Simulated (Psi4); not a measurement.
# TPSS/cc-pVDZ run of BBr2F (dibromofluoroborane)

Aim: the vertical ionisation energy of BBr2F (dibromofluoroborane) at TPSS/cc-pVDZ, from 2 runs. 

Program for the calculation: Psi4 1.11.

1 further run of the same task is left out (it didn't finish).

**1. Starting point**

BBr2F: 4 atoms, total charge 0, spin state singlet. SMILES: `FB(Br)Br`. The coordinates come from a PBE0-D4/def2-TZVP relaxation.

Bond lengths: F1–B2 1.307 Å, B2–Br3 1.901 Å, B2–Br4 1.901 Å. Angles: F1–B2–Br3 119.1°, F1–B2–Br4 119.1°, Br3–B2–Br4 121.7°.

**2. The energy at TPSS/cc-pVDZ**

Contents of bbr2f.dat:

```
memory 2200 mb

molecule m {
  0 1
  F      1.316550     0.465960     0.364370
  B      0.123960     0.043770     0.034160
  Br    -0.483040    -1.629420     0.701450
  Br    -0.957470     1.119690    -1.099980
  symmetry c1
}

set {
  basis                cc-pVDZ
  puream               true
  e_convergence        1e-09
  d_convergence        1e-08
  scf_type             pk
  dft_radial_points    99
  dft_spherical_points 590
}

energy_value, wavefunction = energy("tpss", return_wfn=True)
oeprop(wavefunction, "LOWDIN_CHARGES", "DIPOLE", "WIBERG_LOWDIN_INDICES", title="TPSS")
print_variables()
```

Command:

```bash
$ psi4 -n 1 bbr2f.dat bbr2f.out
```

bbr2f.out, cut to the lines that bear on the results:

```text
[...]
  Running in c1 symmetry.
[...]
  Nuclear repulsion =  430.663016420337158
[...]
  Multiplicity = 1
[...]
  Nalpha       = 42
  Nbeta        = 42
[...]
    Number of basis functions: 82
[...]
   @RKS iter   1: -5272.63795923465932   -2.42444e+00   1.08410e-02 DIIS/ADIIS
[...]
   @RKS iter  11: -5272.91322243324521    0.00000e+00   1.99802e-09 DIIS
[...]
    Orbital Energies [Eh]
    ---------------------
    Doubly Occupied:
       1A   -481.766323     2A   -481.766321     3A    -61.988272
       4A    -61.988270     5A    -55.823242     6A    -55.823240
       7A    -55.821214     8A    -55.821212     9A    -55.820433
      10A    -55.820431    11A    -24.473362    12A     -8.510447
      13A     -8.510419    14A     -6.747555    15A     -6.353277
      16A     -6.353274    17A     -6.345505    18A     -6.345502
      19A     -6.342936    20A     -6.342933    21A     -2.516739
      22A     -2.516734    23A     -2.514927    24A     -2.514924
      25A     -2.513082    26A     -2.513066    27A     -2.507185
      28A     -2.507183    29A     -2.507060    30A     -2.507058
      31A     -1.182359    32A     -0.763549    33A     -0.738089
      34A     -0.529727    35A     -0.449478    36A     -0.441518
[...]
  @RKS Final Energy: -5272.91322243324521
   => Energetics <=
    Nuclear Repulsion Energy =            430.6630164203371578
    One-Electron Energy =               -8193.8656998866536014
    Two-Electron Energy =                2687.2705358796110886
    DFT Exchange-Correlation Energy =    -196.9810748465398831
    Empirical Dispersion Energy =           0.0000000000000000
    VV10 Nonlocal Energy =                  0.0000000000000000
    Total Energy =                      -5272.9132224332452097
[...]
 Multipole Moments:
 ------------------------------------------------------------------------------------
     Multipole            Electronic (a.u.)      Nuclear  (a.u.)        Total (a.u.)
 ------------------------------------------------------------------------------------
 L = 1.  Multiply by 2.5417464519 to convert [e a0] to [Debye]
 Dipole X            :         -2.1063089            2.0637667           -0.0425422
 Dipole Y            :         -0.7455009            0.7303475           -0.0151534
 Dipole Z            :         -0.5829218            0.5710683           -0.0118535
 Magnitude           :                                                    0.0466901
[...]
```

Wall time 59 s (1 thread of AMD EPYC 7R43 (Zen 3), shared host); peak memory 1.6 GiB.

**3. The doublet cation**

Contents of input.in:

```
memory 2.2 GB

molecule mol {
  1 2
  F      1.316550     0.465960     0.364370
  B      0.123960     0.043770     0.034160
  Br    -0.483040    -1.629420     0.701450
  Br    -0.957470     1.119690    -1.099980
  symmetry c1
}

set {
  basis                cc-pVDZ
  reference            uks
  puream               true
  e_convergence        1e-09
  d_convergence        1e-08
  scf_type             pk
  dft_radial_points    99
  dft_spherical_points 590
  maxiter              100
}

energy_value, wavefunction = energy('tpss', return_wfn=True)
oeprop(wavefunction, 'MULLIKEN_CHARGES', 'QUADRUPOLE', 'MAYER_INDICES')
```

Command:

```bash
$ psi4 input.in input.out -n 1
```

input.out, cut to the lines that bear on the results:

```text
[...]
  Running in c1 symmetry.
[...]
  Nuclear repulsion =  430.663016420337158
[...]
  Multiplicity = 2
[...]
  Nalpha       = 42
  Nbeta        = 41
[...]
    Number of basis functions: 82
[...]
   @UKS iter   1: -5272.35495974476999   -2.14144e+00   9.48398e-03 ADIIS/DIIS
[...]
   @UKS iter  13: -5272.52713453902470    9.09495e-13   3.22258e-09 DIIS
[...]
   @S^2 Observed:                7.516756858E-01
[...]
  @UKS Final Energy: -5272.52713453902470
   => Energetics <=
    Nuclear Repulsion Energy =            430.6630164203371578
    One-Electron Energy =               -8172.0219800384311384
    Two-Electron Energy =                2665.4647439500522523
    DFT Exchange-Correlation Energy =    -196.6329148709826029
    Empirical Dispersion Energy =           0.0000000000000000
    VV10 Nonlocal Energy =                  0.0000000000000000
    Total Energy =                      -5272.5271345390247006
[...]
 Multipole Moments:
 ------------------------------------------------------------------------------------
     Multipole            Electronic (a.u.)      Nuclear  (a.u.)        Total (a.u.)
 ------------------------------------------------------------------------------------
 L = 1.  Multiply by 2.5417464519 to convert [e a0] to [Debye]
 Dipole X            :         -2.2479834            2.0637667           -0.1842167
 Dipole Y            :         -0.7956241            0.7303475           -0.0652766
 Dipole Z            :         -0.6221715            0.5710683           -0.0511031
 Magnitude           :                                                    0.2020108
 L = 2.  Multiply by 1.3450342976 to convert [e a0^2] to [Debye ang]
 Quadrupole XX       :       -169.0879468          138.5536905          -30.5342563
 Quadrupole XY       :         36.4758073          -37.4532595           -0.9774522
[...]
  Mulliken Charges: (a.u.)
   Center  Symbol    Alpha    Beta     Spin     Total
       1     F     4.48450  4.45956  0.02494  0.05594
       2     B     2.37446  2.42861 -0.05414  0.19693
       3    BR    17.57051 17.05592  0.51459  0.37357
       4    BR    17.57052 17.05591  0.51461  0.37357
   Total alpha = 42.00000, Total beta = 41.00000, Total charge =  1.00000
  Mayer Bond Indices:
  Total Bond Index:
  Irrep: 1 Size: 4 x 4
[...]
```

Wall time 74 s (1 thread of AMD EPYC 7R43 (Zen 3), shared host); peak memory 1.6 GiB.

**4. Results**

At TPSS/cc-pVDZ:

| quantity | value |
| --- | --- |
| singlet BBr2F: total energy | -5272.91322 Eh |
| singlet BBr2F: dipole moment | 0.12 D |
| singlet BBr2F: HOMO energy | -7.29 eV |
| singlet BBr2F: LUMO energy | -1.95 eV |
| singlet BBr2F: HOMO–LUMO gap | 5.34 eV |
| doublet cation: total energy | -5272.52713 Eh |
| doublet cation: HOMO energy (highest over α and β) | -14.20 eV |
| doublet cation: LUMO energy (lowest over α and β) | -13.72 eV |
| doublet cation: ⟨S²⟩ | 0.752 |
| vertical ionisation energy (to the doublet cation) | 10.506 eV |

**Reading.** The vertical ionisation energy comes to 10.51 eV (242 kcal/mol). The negative HOMO energy of the first species, 7.29 eV, lies 3.22 eV below that difference. Mulliken charges (doublet cation) run from +0.06 on F1 to +0.37 on Br3; they depend strongly on the basis.
